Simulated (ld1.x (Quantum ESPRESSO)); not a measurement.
# How the rcutus of the d waves shapes a PAW potential for Er

One potential is built and tested. Then the rcutus of the d waves is changed, to learn what it costs or gains.

The numbers are computed with ld1.x (Quantum ESPRESSO) 7.5 (Wu–Cohen, scalar-relativistic, spin-unpolarised reference atom).

### Step 1. The design

The settings as typed:

```
element                 : erbium (Er, Z = 68)
type                    : PAW
frozen core             : [Kr] 4d10
valence charge          : 22
reference configuration : 4f12 5s2 5p6 5d0 6s1.5 6p0 (charge +0.5)
partial waves           : 5s (bound): rcut 1.90, rcutus 2.25 bohr; 6s (bound): rcut 1.90, rcutus 2.25 bohr; 5p (bound): rcut 2.20, rcutus 2.45 bohr; 6p (bound, empty): rcut 2.20, rcutus 2.45 bohr; 5d (bound, empty): rcut 3.00, rcutus 3.52 bohr; 5d channel at 2.7 Ry: rcut 3.00, rcutus 3.52 bohr; 4f (bound): rcut 1.35, rcutus 1.45 bohr; 4f channel at 3.55 Ry: rcut 1.35, rcutus 1.45 bohr
local potential         : all-electron potential smoothed inside 2.80 bohr (lloc = -2)
core correction         : Bessel-smoothed model core, default radius (core density twice the valence density)
augmentation charge     : BESSEL, radius 0.95 bohr
```

An earlier all-electron run gives the scale for the radii.

All-electron outer shells of the reference configuration (Wu–Cohen, scalar-relativistic, ld1.x):

| shell | level (eV) | outermost node (bohr) | outermost maximum (bohr) |
| --- | --- | --- | --- |
| 4p | -317.55 | 0.27 | 0.49 |
| 4d | -168.43 | 0.25 | 0.51 |
| 5s | -55.07 | 0.60 | 1.11 |
| 5p | -29.59 | 0.65 | 1.28 |
| 6s | -6.36 | 1.51 | 3.26 |
| 4f | -6.31 | – | 0.51 |
| 5d | -3.65 | 0.73 | 2.02 |
| 6p | -3.17 | 1.85 | 4.34 |

### Step 2. Generation of the first potential

Contents of Er.in:

```
 &input
   title='Er', zed=68., rel=1, dft='WC', iswitch=3,
   config='[Xe] 4f12 5d0 6s1.5 6p0',
   nld=4, rlderiv=3.80, eminld=-6.0, emaxld=5.0, deld=0.02
 /
 &inputp
   pseudotype=3, lpaw=.true., tm=.true., lloc=-2, rcloc=2.80,
   nlcc=.true., new_core_ps=.true.,
   which_augfun='BESSEL', rmatch_augfun=0.95,
   file_pseudopw='Er.UPF', file_wfcaegen='ae.wfc', file_wfcncgen='nc.wfc', file_beta='beta', file_chi='chi', file_wfcusgen='us.wfc'
 /
8
5S  1  0   2.00   0.00  1.90  2.25  0.0
6S  2  0   1.50   0.00  1.90  2.25  0.0
5P  2  1   6.00   0.00  2.20  2.45  0.0
6P  3  1   0.00   0.00  2.20  2.45  0.0
5D  3  2   0.00   0.00  3.00  3.52  0.0
5D  3  2   0.00   2.70  3.00  3.52  0.0
4F  4  3  12.00   0.00  1.35  1.45  0.0
4F  4  3   0.00   3.55  1.35  1.45  0.0
 &test
   configts(1)='4f12 5s2 5p6 5d0 6s1.5 6p0'
 /
```

Launch:

```console
$ ld1.x < Er.in > Er.out
```

What the program wrote to Er.out (without the banner and most projector matrices):

```text
     Program LD1 v.7.5
     --------------------------- All-electron run ----------------------------

     Er
     scalar relativistic calculation

     atomic number is 68.00
     dft =WC   lsd =0 sic =0 latt =0  beta=0.20 tr2=1.0E-14
     Exchange-correlation= WC
                           (   1   4  11   4   0   0   0)
     mesh =1267 r(mesh) = 100.03222 a.u. xmin = -7.00 dx = 0.01250
     1 Ry =  13.60569312 eV, c = 137.03599908

     n l     nl                  e(Ry)          e(Ha)          e(eV)
     1 0     1S 1( 2.00)     -4216.9662     -2108.4831    -57374.7476
     2 0     2S 1( 2.00)      -708.6119      -354.3059     -9641.1558
     2 1     2P 1( 6.00)      -626.8039      -313.4020     -8528.1015
     3 0     3S 1( 2.00)      -158.9375       -79.4687     -2162.4543
     3 1     3P 1( 6.00)      -134.0545       -67.0273     -1823.9044
     4 0     4S 1( 2.00)       -31.5230       -15.7615      -428.8919
     4 1     4P 1( 6.00)       -23.3395       -11.6698      -317.5506
     3 2     3D 1(10.00)      -102.8978       -51.4489     -1399.9954
     5 0     5S 1( 2.00)        -4.0479        -2.0239       -55.0741
     5 1     5P 1( 6.00)        -2.1747        -1.0873       -29.5876
     4 2     4D 1(10.00)       -12.3794        -6.1897      -168.4301
     4 3     4F 1(12.00)        -0.4641        -0.2320        -6.3142
     5 2     5D 1( 0.00)        -0.2686        -0.1343        -3.6545
     6 0     6S 1( 1.50)        -0.4677        -0.2338        -6.3632
     6 1     6P 1( 0.00)        -0.2328        -0.1164        -3.1679

     final scf error:  4.5E-15 reached in  39 iterations

     Etot =  -26170.498184 Ry,  -13085.249092 Ha, -356067.767165 eV

     Ekin =   28376.399940 Ry,   14188.199970 Ha,  386080.589524 eV
     Encl =  -64219.230222 Ry,  -32109.615111 Ha, -873747.138990 eV
     Eh   =   10225.387134 Ry,    5112.693567 Ha,  139123.479415 eV
     Exc  =    -553.055037 Ry,    -276.527519 Ha,   -7524.697114 eV

     normalization and overlap integrals

     s(1S/1S) =  1.000000  <r> =   0.0204  <r2> =    0.0006  r(max) =   0.0128
     s(2S/2S) =  1.000000  <r> =   0.0865  <r2> =    0.0088  r(max) =   0.0728
     s(2P/2P) =  1.000000  <r> =   0.0767  <r2> =    0.0072  r(max) =   0.0596
     s(3S/3S) =  1.000000  <r> =   0.2254  <r2> =    0.0580  r(max) =   0.2081
     s(3P/3P) =  1.000000  <r> =   0.2245  <r2> =    0.0584  r(max) =   0.2030
     s(4S/4S) =  1.000000  <r> =   0.5082  <r2> =    0.2916  r(max) =   0.4750
     s(4P/4P) =  1.000000  <r> =   0.5391  <r2> =    0.3308  r(max) =   0.4931
     s(3D/3D) =  1.000000  <r> =   0.2038  <r2> =    0.0487  r(max) =   0.1662
     s(5S/5S) =  1.000000  <r> =   1.2529  <r2> =    1.7701  r(max) =   1.1113
     s(5P/5P) =  1.000000  <r> =   1.4957  <r2> =    2.5541  r(max) =   1.2751
     s(4D/4D) =  1.000000  <r> =   0.5838  <r2> =    0.3959  r(max) =   0.5120
     s(4F/4F) =  1.000000  <r> =   0.8298  <r2> =    0.9621  r(max) =   0.5120
     s(5D/5D) =  1.000000  <r> =   3.0646  <r2> =   11.7223  r(max) =   2.0248
     s(6S/6S) =  1.000000  <r> =   3.7836  <r2> =   16.2097  r(max) =   3.2560
     s(6P/6P) =  1.000000  <r> =   5.1456  <r2> =   30.1670  r(max) =   4.3405

     ------------------------ End of All-electron run ------------------------

     --------------------- Generating PAW atomic setup --------------------

      Generating local potential from pseudized AE potential:
      Matching radius rcloc =   2.8000
      Enforcing V''(0)=0 (lloc=-2)

      Local pseudo, rcloc= 2.802 Estimated cut-off energy=     4.37 Ry

      Computing core charge for nlcc:

       r > 0.67 : true rho core
      Core charge pseudized with two Bessel functions
      Integrated core pseudo-charge :  27.23
      Wfc-us  5S rcutus= 2.238  Estimated cut-off energy=    11.27 Ry
      Wfc-us  6S rcutus= 2.238  Estimated cut-off energy=    22.99 Ry
      Wfc-us  5P rcutus= 2.473  Estimated cut-off energy=    14.02 Ry
      Wfc-us  6P rcutus= 2.473  Estimated cut-off energy=    26.15 Ry
      Wfc-us  5D rcutus= 3.510  Estimated cut-off energy=     9.30 Ry
      Wfc-us  5D rcutus= 3.510  Estimated cut-off energy=    11.41 Ry
      Wfc-us  4F rcutus= 1.463  Estimated cut-off energy=    74.55 Ry
      Wfc-us  4F rcutus= 1.463  Estimated cut-off energy=    66.22 Ry

     Required augmentation: BESSEL   radius:    0.950000
     Suggested rho cutoff for augmentation: 168.99 Ry

     Estimated PAW energy = -883.808612 Ryd

     The PAW screened D coefficients
    -2.76899    -0.38458     0.00000     0.00000     0.00000     0.00000
     0.00000     0.00000
    -0.38458    -0.55587     0.00000     0.00000     0.00000     0.00000
     0.00000     0.00000
     0.00000     0.00000    -2.17358    -0.55310     0.00000     0.00000
     0.00000     0.00000
     0.00000     0.00000    -0.55310    -0.57621     0.00000     0.00000
     0.00000     0.00000
     0.00000     0.00000     0.00000     0.00000    -0.26664     0.05564
     0.00000     0.00000
     0.00000     0.00000     0.00000     0.00000     0.05564     0.38616
     0.00000     0.00000
     0.00000     0.00000     0.00000     0.00000     0.00000     0.00000
    -3.76019     1.12722
     0.00000     0.00000     0.00000     0.00000     0.00000     0.00000
     1.12722    -0.03592

     The PAW descreened D coefficients (US)
    -3.27056    -3.49025     0.00000     0.00000     0.00000     0.00000
     0.00000     0.00000
    -3.49025    -2.69324     0.00000     0.00000     0.00000     0.00000
     0.00000     0.00000
     0.00000     0.00000     1.75726    -2.81126     0.00000     0.00000
     0.00000     0.00000
     0.00000     0.00000    -2.81126    -2.60279     0.00000     0.00000
     0.00000     0.00000
     0.00000     0.00000     0.00000     0.00000     4.82364     4.32550
     0.00000     0.00000
     0.00000     0.00000     0.00000     0.00000     4.32550     1.16494
     0.00000     0.00000
     0.00000     0.00000     0.00000     0.00000     0.00000     0.00000
     1.46942     3.40481
     0.00000     0.00000     0.00000     0.00000     0.00000     0.00000
     3.40481     0.75469

     ------------------- End of pseudopotential generation -------------------

     [... the all-electron block is printed once more ...]


     Computing logarithmic derivative in   3.80670
     Computing logarithmic derivative in   3.80670
     Computing the partial wave expansion
     R is outside the sphere for l=    0 j= 0.00
     R is outside the sphere for l=    0 j= 0.00
     R is outside the sphere for l=    1 j= 0.00
     R is outside the sphere for l=    1 j= 0.00
     R is outside the sphere for l=    2 j= 0.00
     R is outside the sphere for l=    2 j= 0.00
     R is outside the sphere for l=    3 j= 0.00
     R is outside the sphere for l=    3 j= 0.00

     ---------------------- Testing the pseudopotential ----------------------

     Er
     scalar relativistic calculation

     atomic number is 68.00   valence charge is 22.00
     dft = SLA  PW   WCX  PBC   lsd =0 sic =0 latt =0  beta=0.20 tr2=1.0E-14
     mesh =1267 r(mesh) = 100.03222 xmin = -7.00 dx = 0.01250

     n l     nl             e AE (Ry)        e PS (Ry)    De AE-PS (Ry)
     4 3     4F   1(12.00)       -0.46408       -0.46409        0.00001
     1 0     5S   1( 2.00)       -4.04787       -4.04791        0.00004
     2 1     5P   1( 6.00)       -2.17465       -2.17467        0.00001
     3 2     5D   1( 0.00)       -0.26860       -0.26861        0.00000
     2 0     6S   1( 1.50)       -0.46769       -0.46773        0.00004
     3 1     6P   1( 0.00)       -0.23284       -0.23287        0.00003

     eps = 9.3E-15  iter = 20

     Etot =  -26170.498184 Ry,  -13085.249092 Ha, -356067.767165 eV
     Etotps =  -883.808606 Ry,    -441.904303 Ha,  -12024.828676 eV

     Ekin =     716.627737 Ry,     358.313868 Ha,    9750.217066 eV
     Encl =   -1415.763321 Ry,    -707.881660 Ha,  -19262.441274 eV
     Ehrt =     368.382105 Ry,     184.191052 Ha,    5012.093867 eV
     Ecxc =    -553.055127 Ry,    -276.527563 Ha,   -7524.698335 eV
     (Ecc =    -112.008234 Ry,     -56.004117 Ha,   -1523.949662 eV)

     ---------------------- End of pseudopotential test ----------------------
```

Wall time 2.2 s (1 thread, shared host). (Generation and the later configuration tests together.)

Partial waves on a coarse radial grid (AE all-electron, PS pseudo):

```tsv
r (bohr)	4f AE	4f PS	5d AE	5d PS
0.176	0.3796	0.0032	0.1074	0.0008
0.352	0.9762	0.0440	-0.1782	0.0061
0.528	1.1164	0.1709	-0.1919	0.0200
0.704	1.0138	0.3700	-0.0293	0.0450
0.880	0.8547	0.5501	0.1548	0.0823
1.056	0.7037	0.6187	0.3063	0.1312
1.232	0.5765	0.5687	0.4166	0.1894
1.408	0.4731	0.4731	0.4909	0.2532
1.584	0.3902	0.3902	0.5374	0.3180
1.760	0.3238	0.3238	0.5634	0.3793
1.936	0.2704	0.2704	0.5745	0.4328
2.112	0.2272	0.2272	0.5751	0.4752
2.288	0.1919	0.1919	0.5683	0.5047
2.464	0.1631	0.1631	0.5566	0.5209
2.640	0.1393	0.1393	0.5419	0.5250
2.816	0.1197	0.1197	0.5253	0.5192
2.992	0.1034	0.1034	0.5076	0.5063
3.168	0.0897	0.0897	0.4892	0.4893
3.344	0.0781	0.0781	0.4705	0.4705
3.520	0.0683	0.0683	0.4514	0.4514
3.696	0.0599	0.0599	0.4320	0.4320
3.872	0.0526	0.0526	0.4124	0.4124
4.048	0.0463	0.0463	0.3926	0.3926
4.224	0.0408	0.0408	0.3728	0.3728
4.400	0.0360	0.0360	0.3530	0.3530
4.576	0.0317	0.0317	0.3334	0.3334
```

### Step 3. Testing the new file in other configurations

Contents of Er.test.in:

```
 &input
   title='Er', zed=68., rel=1, dft='WC', iswitch=2,
   config='[Xe] 4f12 5d0 6s1.5 6p0'
 /
 &test
   file_pseudo='Er.UPF', nconf=8,
   configts(1)='4f12 5s2 5p6 5d0 6s1.5 6p0',
   configts(2)='4f12 5s2 5p6 5d0 6s2 6p0',
   configts(3)='4f12 5s2 5p6 5d0 6s1 6p0',
   configts(4)='4f12 5s2 5p6 5d0 6s0 6p0',
   configts(5)='4f13 5s2 5p6 5d0 6s0 6p0',
   configts(6)='4f11 5s2 5p6 5d0 6s0 6p0',
   configts(7)='4f10 5s2 5p6 5d0 6s0 6p0',
   configts(8)='4f12 5s2 5p6 5d0 6s0 6p1'
 /
```

Launch:

```console
$ ld1.x < Er.test.in > Er.test.out
```

Er.test.out, the pseudopotential blocks, each with the warnings that came before it:

```text
     ---------------------- Testing the pseudopotential ----------------------

     Er
     scalar relativistic calculation

     atomic number is 68.00   valence charge is 22.00
     dft =SLA  PW   WCX  PBC   lsd =0 sic =0 latt =0  beta=0.20 tr2=1.0E-14
     mesh =1267 r(mesh) = 100.03222 xmin = -7.00 dx = 0.01250

     n l     nl             e AE (Ry)        e PS (Ry)    De AE-PS (Ry)
     4 3     4F   1(12.00)       -0.46408       -0.46409        0.00001
     1 0     5S   1( 2.00)       -4.04787       -4.04791        0.00004
     2 1     5P   1( 6.00)       -2.17465       -2.17467        0.00001
     3 2     5D   1( 0.00)       -0.26860       -0.26861        0.00000
     2 0     6S   1( 1.50)       -0.46769       -0.46773        0.00004
     3 1     6P   1( 0.00)       -0.23284       -0.23287        0.00003

     eps = 5.8E-15  iter = 19

     Etot =  -26170.498184 Ry,  -13085.249092 Ha, -356067.767164 eV
     Etotps =  -883.808605 Ry,    -441.904303 Ha,  -12024.828665 eV

     Ekin =     716.627738 Ry,     358.313869 Ha,    9750.217081 eV
     Encl =   -1415.763321 Ry,    -707.881660 Ha,  -19262.441278 eV
     Ehrt =     368.382105 Ry,     184.191052 Ha,    5012.093867 eV
     Ecxc =    -553.055127 Ry,    -276.527563 Ha,   -7524.698335 eV
     (Ecc =    -112.008234 Ry,     -56.004117 Ha,   -1523.949662 eV)

     ---------------------- End of pseudopotential test ----------------------

     ---------------------- Testing the pseudopotential ----------------------

     Er
     [...]
     n l     nl             e AE (Ry)        e PS (Ry)    De AE-PS (Ry)
     4 3     4F   1(12.00)       -0.23270       -0.22524       -0.00746  !
     1 0     5S   1( 2.00)       -3.81385       -3.81087       -0.00299
     2 1     5P   1( 6.00)       -1.94086       -1.93615       -0.00471
     3 2     5D   1( 0.00)       -0.06820       -0.06559       -0.00261
     2 0     6S   1( 2.00)       -0.28301       -0.28358        0.00057
     3 1     6P   1( 0.00)       -0.08074       -0.08115        0.00041

     eps = 5.1E-15  iter = 19

     Etot =  -26170.685296 Ry,  -13085.342648 Ha, -356070.312961 eV
     Etotps =  -883.995958 Ry,    -441.997979 Ha,  -12027.377721 eV
     dEtot_ae =      -0.187113 Ry
     dEtot_ps =      -0.187352 Ry,   Delta E=       0.000240 Ry

     [...]
     ---------------------- End of pseudopotential test ----------------------

     ---------------------- Testing the pseudopotential ----------------------

     Er
     [...]
     n l     nl             e AE (Ry)        e PS (Ry)    De AE-PS (Ry)
     4 3     4F   1(12.00)       -0.71771       -0.72274        0.00503  !
     1 0     5S   1( 2.00)       -4.30476       -4.30682        0.00206
     2 1     5P   1( 6.00)       -2.43087       -2.43402        0.00315
     3 2     5D   1( 0.00)       -0.48933       -0.49180        0.00247
     2 0     6S   1( 1.00)       -0.66047       -0.65983       -0.00065
     3 1     6P   1( 0.00)       -0.39511       -0.39426       -0.00084

     eps = 8.8E-15  iter = 16

     Etot =  -26170.216474 Ry,  -13085.108237 Ha, -356063.934303 eV
     Etotps =  -883.526924 Ry,    -441.763462 Ha,  -12020.996197 eV
     dEtot_ae =       0.281710 Ry
     dEtot_ps =       0.281681 Ry,   Delta E=       0.000029 Ry

     [...]
     ---------------------- End of pseudopotential test ----------------------

     Warning: n=4, l=3 expected 0 nodes, found 1
     ---------------------- Testing the pseudopotential ----------------------

     Er
     [...]
     n l     nl             e AE (Ry)        e PS (Ry)    De AE-PS (Ry)
     4 3     4F   1(12.00)       -1.28371       -1.29304        0.00933  !
     1 0     5S   1( 2.00)       -4.87829       -4.88252        0.00423
     2 1     5P   1( 6.00)       -2.99996       -3.00596        0.00601  !
     3 2     5D   1( 0.00)       -0.98652       -0.99294        0.00643  !
     2 0     6S   1( 0.00)       -1.08225       -1.08049       -0.00176
     3 1     6P   1( 0.00)       -0.74828       -0.74455       -0.00373

     eps = 2.5E-15  iter = 20

     Etot =  -26169.350813 Ry,  -13084.675406 Ha, -356052.156389 eV
     Etotps =  -882.662154 Ry,    -441.331077 Ha,  -12009.230398 eV
     dEtot_ae =       1.147371 Ry
     dEtot_ps =       1.146451 Ry,   Delta E=       0.000919 Ry

     [...]
     ---------------------- End of pseudopotential test ----------------------
```

4 tests gave no usable energy difference (4f13 5s2 5p6 5d0 6s0 6p0; 4f11 5s2 5p6 5d0 6s0 6p0; 4f10 5s2 5p6 5d0 6s0 6p0; 4f12 5s2 5p6 5d0 6s0 6p1); the test run stopped with "negative rho".

Energies count from the reference configuration 4f12 5s2 5p6 5d0 6s1.5 6p0; the error is all-electron less pseudo. A star marks tests that logged a warning.

```csv
valence configuration,charge,ΔE all-electron (eV),error AE − PS (meV)
4f12 5s2 5p6 5d0 6s2 6p0,0,-2.546,+3.3
4f12 5s2 5p6 5d0 6s1 6p0,+1,3.833,+0.4
4f12 5s2 5p6 5d0 6s0 6p0 *,+2,15.611,+13
```

### Step 4. Does it scatter like the atom?

Taken from the files of the generation run. The phase is arctan(r·u′/u) with u = r·R, unwrapped, with energies in Ry. A pole is an energy at which the radial function vanishes at the test radius. The pseudo phase is shifted by a multiple of π to meet the all-electron one at the reference energy. Levels narrower than the energy grid can be missing from the poles. The last column is the largest difference on the grid between −1 and +1 Ry.

| channel | radius (bohr) | reference (Ry) | poles AE | poles PS | window around the reference with phases within 0.05 rad (Ry) | largest difference near zero (rad) |
| --- | --- | --- | --- | --- | --- | --- |
| s | 3.81 | -0.47 | 0.36, 4.49 | 0.36, 4.46 | the whole range | 0.000 |
| p | 3.81 | -0.23 | -2.16, 1.20 | -2.16, 1.19 | below 2.8 | 0.000 |
| d | 3.81 | -0.27 | 0.01, 2.79 | 0.01, 2.79 | below 1.0 | 0.016 |
| f | 3.81 | -0.46 | -0.46, 1.91 | -0.46, 1.94 | below 0.7 | 0.068 |

Phases (rad) along the scan:

```tsv
E (Ry)	f AE	f PS	d AE	d PS
-6.00	1.466	1.466	1.461	1.461
-5.48	1.461	1.461	1.456	1.456
-4.96	1.456	1.456	1.450	1.450
-4.44	1.449	1.449	1.442	1.442
-3.92	1.442	1.442	1.434	1.434
-3.40	1.433	1.433	1.423	1.423
-2.88	1.422	1.422	1.409	1.409
-2.36	1.409	1.409	1.390	1.390
-1.84	1.390	1.390	1.361	1.361
-1.32	1.363	1.363	1.312	1.312
-0.80	1.319	1.319	1.186	1.187
-0.28	-1.876	-1.875	-0.693	-0.693
0.24	-2.081	-2.074	-1.720	-1.717
0.76	-3.229	-3.161	-2.057	-2.041
1.28	-4.460	-4.444	-3.762	-3.703
1.80	-4.684	-4.677	-4.491	-4.486
2.32	-4.805	-4.800	-4.642	-4.642
2.84	-4.981	-4.976	-4.718	-4.718
3.36	-6.193	-6.188	-4.780	-4.778
3.88	-7.585	-7.583	-4.858	-4.846
4.40	-7.753	-7.749	-5.035	-4.965
4.92	-7.822	-7.817	-6.354	-5.371
```

### Step 5. Plane-wave convergence, by spherical Bessel functions

This step uses the generator's waves and projectors in a separate script. Basis: spherical Bessel functions vanishing at 20 bohr, q² up to the cutoff; potential fixed at the reference.

All-electron valence levels (Ry): 5s -4.0479, 6s -0.4677, 5p -2.1747, 6p -0.2328, 5d -0.2686, 4f -0.4641. The lowest levels of each channel (Ry) by cutoff; the last column sums, over occupied levels, occupation times the distance from the level at 400 Ry. A positive value at high cutoff is not a bound level.

```tsv
cutoff (Ry)	s #1	s #2	p #1	p #2	d #1	f #1	Σ f·Δε (mRy)
8	-4.0364	-0.4271	-2.1505	-0.2067	-0.2684	0.0188	6023.3
12	-4.0473	-0.4512	-2.1730	-0.2156	-0.2686	0.0188	5830.5
21	-4.0478	-0.4675	-2.1745	-0.2322	-0.2686	0.0188	5795.8
30	-4.0479	-0.4676	-2.1746	-0.2327	-0.2686	0.0184	5790.9
45	-4.0479	-0.4677	-2.1747	-0.2328	-0.2686	-0.4111	635.6
55	-4.0479	-0.4677	-2.1747	-0.2329	-0.2686	-0.4556	102.5
80	-4.0479	-0.4677	-2.1747	-0.2329	-0.2686	-0.4632	11.4
90	-4.0479	-0.4677	-2.1747	-0.2329	-0.2686	-0.4636	6.1
100	-4.0479	-0.4677	-2.1747	-0.2329	-0.2686	-0.4639	2.0
140	-4.0479	-0.4677	-2.1747	-0.2329	-0.2686	-0.4640	0.7
180	-4.0479	-0.4677	-2.1747	-0.2329	-0.2686	-0.4641	0.4
400	-4.0479	-0.4677	-2.1747	-0.2329	-0.2686	-0.4641	0.0
```

The sum stays within 10 mRy from 90 Ry and within 1 mRy from 140 Ry. The sum leaves out empty levels, which can need more. Ghost test: no level below the all-electron spectrum of its channel (s, p, d, f tested).

(Part 1 of 2 ends here.)
